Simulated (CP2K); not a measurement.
# CHClInNO (SMILES O=C=[N][InH][Cl]) at PM6

What is the vertical singlet–triplet gap of CHClInNO at PM6? 

Program for the calculation: CP2K 2026.2.

4 further runs of the same task are left out: 1 that didn't finish, 3 set aside as unsound or not needed. Runs told in other sessions of the task aren't counted.

## (1) Starting point

CHClInNO has 6 atoms, charge 0, and is taken as a singlet. SMILES: `O=C=[N][InH][Cl]`. The coordinates come from a PBE0-D4/def2-TZVP relaxation. This is one conformer, not always the lowest.

Bond lengths: O1–C2 1.166 Å, C2–N3 1.205 Å, N3–In4 2.019 Å, In4–Cl5 2.315 Å, In4–H6 1.687 Å. Angles: O1–C2–N3 176.3°, C2–N3–In4 136.4°, N3–In4–Cl5 111.3°, N3–In4–H6 123.4°, Cl5–In4–H6 125.3°.

## (2) The energy at PM6

Input file molecule.xyz:

```xyz
6

O      1.628000    -2.320400     0.058100
C      0.896600    -1.470900     0.379300
N      0.136700    -0.626900     0.782100
In    -0.744200     1.027900     0.031300
Cl    -0.127000     1.382000    -2.172000
H     -1.790100     2.008300     0.921200
```

Input file run.inp:

```
&GLOBAL
 PROJECT_NAME run
 RUN_TYPE ENERGY
 PRINT_LEVEL MEDIUM
&END GLOBAL

&FORCE_EVAL
 METHOD QUICKSTEP
 &DFT
  # Quickstep
  &QS
   METHOD PM6
   EPS_DEFAULT 1.0E-10
   &SE
    &COULOMB
     CUTOFF [angstrom] 50
     RC_RANGE [angstrom] 0
    &END COULOMB
    &EXCHANGE
     CUTOFF [angstrom] 50
     RC_RANGE [angstrom] 0
    &END EXCHANGE
   &END SE
  &END QS
  # isolated system
  &POISSON
   PERIODIC NONE
   POISSON_SOLVER ANALYTIC
  &END POISSON
  # self-consistent field
  &SCF
   SCF_GUESS ATOMIC
   EPS_SCF 1.0E-06
   MAX_SCF 80
   ADDED_MOS 8
   &DIAGONALIZATION
    ALGORITHM STANDARD
   &END DIAGONALIZATION
   &MIXING
    METHOD DIRECT_P_MIXING
    ALPHA 0.4
   &END MIXING
  &END SCF
  # extra output
  &PRINT
   &MOMENTS
    PERIODIC F
    REFERENCE COM
    MAX_MOMENT 1
   &END MOMENTS
   &MO ON
    ENERGIES T
    OCCUPATION_NUMBERS T
    NDIGITS 6
    &EACH
     QS_SCF 0
    &END EACH
    ADD_LAST NUMERIC
   &END MO
   &HIRSHFELD OFF
   &END HIRSHFELD
  &END PRINT
 &END DFT
 # structure
 &SUBSYS
  # box in angstrom
  &CELL
   ABC 13.4 14.3 13.1
   PERIODIC NONE
  &END CELL
  &TOPOLOGY
   COORD_FILE_NAME molecule.xyz
   COORD_FILE_FORMAT XYZ
   &CENTER_COORDINATES
   &END CENTER_COORDINATES
  &END TOPOLOGY
 &END SUBSYS
&END FORCE_EVAL
```

On the command line:

```bash
OMP_NUM_THREADS=1 cp2k.psmp run.inp > run.out
```

Standard output:

```text
CP2K| version string:                                       CP2K version 2026.2
[...]
 GLOBAL| Method name                                                        CP2K
[...]
 GLOBAL| Run type                                                         ENERGY
[...]
                             - Atoms:                                          6
[...]
                             - Spherical basis functions:                     26
[...]
 Number of electrons:                                                         26
[...]
     1 P_Mix/Diag. 0.40E+00    0.0     0.74792126       -28.7879318703 -2.88E+01
[...]
    18 DIIS/Diag.  0.24E-06    0.0     0.00000066       -33.6367816654 -3.63E-11
  *** SCF run converged in    18 steps ***
  Core-core repulsion energy [eV]:                           1350.42389417244181
  Core Hamiltonian energy [eV]:                             -1491.09005827048736
  Two-electron integral energy [eV]:                        -1549.27442699465132
  Electronic energy [eV]:                                   -2265.72727176781291
  Total energy [eV]:                                         -915.30337759537133
  Atomic reference energy [eV]:                               914.96798806590095
  Heat of formation [kcal/mol]:                                -7.73426689945448
[...]
 SE_DIPOLE| Moment [Debye]          2.58627680      -2.77050816      -1.55738061
 SE_DIPOLE| Derivative [a.u.]       0.00000000       0.00000000       0.00000000
 ENERGY| Total FORCE_EVAL ( QS ) energy [hartree]            -33.636781665363138
[...]
```

Run time: 0.26 s. Hardware: 1 thread of Arm Neoverse V1, shared host.

## (3) The triplet, same level

molecule.xyz is that of step 2.

Input file job.inp:

```
&GLOBAL
   PROJECT_NAME job
   RUN_TYPE ENERGY
   PRINT_LEVEL MEDIUM
&END

&FORCE_EVAL
   METHOD QUICKSTEP
   &DFT
      MULTIPLICITY 3
      UKS T
      &QS
         METHOD PM6
         EPS_DEFAULT 1.0E-10
         &SE
            &COULOMB
               CUTOFF [angstrom] 50
               RC_RANGE [angstrom] 0
            &END
            &EXCHANGE
               CUTOFF [angstrom] 50
               RC_RANGE [angstrom] 0
            &END
         &END
      &END
      &POISSON
         PERIODIC NONE
         POISSON_SOLVER ANALYTIC
      &END
      &SCF
         SCF_GUESS ATOMIC
         EPS_SCF 1.0E-06
         MAX_SCF 80
         ADDED_MOS 8
         &DIAGONALIZATION
            ALGORITHM STANDARD
         &END
         &MIXING
            METHOD DIRECT_P_MIXING
            ALPHA 0.4
         &END
      &END
      &PRINT
         &MOMENTS
            PERIODIC F
            REFERENCE COM
            MAX_MOMENT 1
         &END
         &MO ON
            ENERGIES T
            OCCUPATION_NUMBERS T
            NDIGITS 6
            &EACH
               QS_SCF 0
            &END
            ADD_LAST NUMERIC
         &END
         &HIRSHFELD OFF
         &END
      &END
   &END
   &SUBSYS
      &CELL
         ABC 13.4 14.3 13.1
         PERIODIC NONE
      &END
      &TOPOLOGY
         COORD_FILE_NAME molecule.xyz
         COORD_FILE_FORMAT XYZ
         &CENTER_COORDINATES
         &END
      &END
   &END
&END
```

On the command line:

```bash
OMP_NUM_THREADS=1 cp2k.psmp -i job.inp > job.out 2>&1
```

Standard output:

```text
CP2K| version string:                                       CP2K version 2026.2
[...]
 GLOBAL| Method name                                                        CP2K
[...]
 GLOBAL| Run type                                                         ENERGY
[...]
                             - Atoms:                                          6
[...]
                             - Spherical basis functions:                     26
[...]
 Number of electrons:                                                         14
[...]
     1 P_Mix/Diag. 0.40E+00    0.0     0.49203372       -28.7879318703 -2.88E+01
[...]
    28 DIIS/Diag.  0.38E-06    0.0     0.00000083       -33.4768595611 -1.02E-11
  *** SCF run converged in    28 steps ***
  Core-core repulsion energy [eV]:                           1350.42389417244181
  Core Hamiltonian energy [eV]:                             -1485.63593514485729
  Two-electron integral energy [eV]:                        -1551.47926971544143
  Electronic energy [eV]:                                   -2261.37557000257812
  Total energy [eV]:                                         -910.95167583013620
  Atomic reference energy [eV]:                               914.96798806590095
  Heat of formation [kcal/mol]:                                92.61836775882891
[...]
 SE_DIPOLE| Moment [Debye]          2.65223759      -2.63974613      -1.98215819
 SE_DIPOLE| Derivative [a.u.]       0.00000000       0.00000000       0.00000000
 ENERGY| Total FORCE_EVAL ( QS ) energy [hartree]            -33.476859561137388
[...]
```

Wall time 0.32 s (1 thread of Arm Neoverse V1, shared host).

## (4) What came out

Level: PM6.

| quantity | value |
| --- | --- |
| singlet: total energy | -33.63678 Eh |
| singlet: dipole moment | 4.10 D |
| singlet: HOMO energy | -11.17 eV |
| singlet: LUMO energy | -1.14 eV |
| singlet: HOMO–LUMO gap | 10.03 eV |
| singlet: heat of formation | -7.7 kcal/mol |
| triplet: total energy | -33.47686 Eh |
| triplet: dipole moment | 4.23 D |
| triplet: HOMO energy (highest over α and β) | -9.44 eV |
| triplet: LUMO energy (lowest over α and β) | -3.24 eV |
| triplet: heat of formation | 92.6 kcal/mol |
| vertical energy of the triplet above the singlet | 4.352 eV |

What this shows: At this shape the triplet lies 4.35 eV (100 kcal/mol) above the singlet.
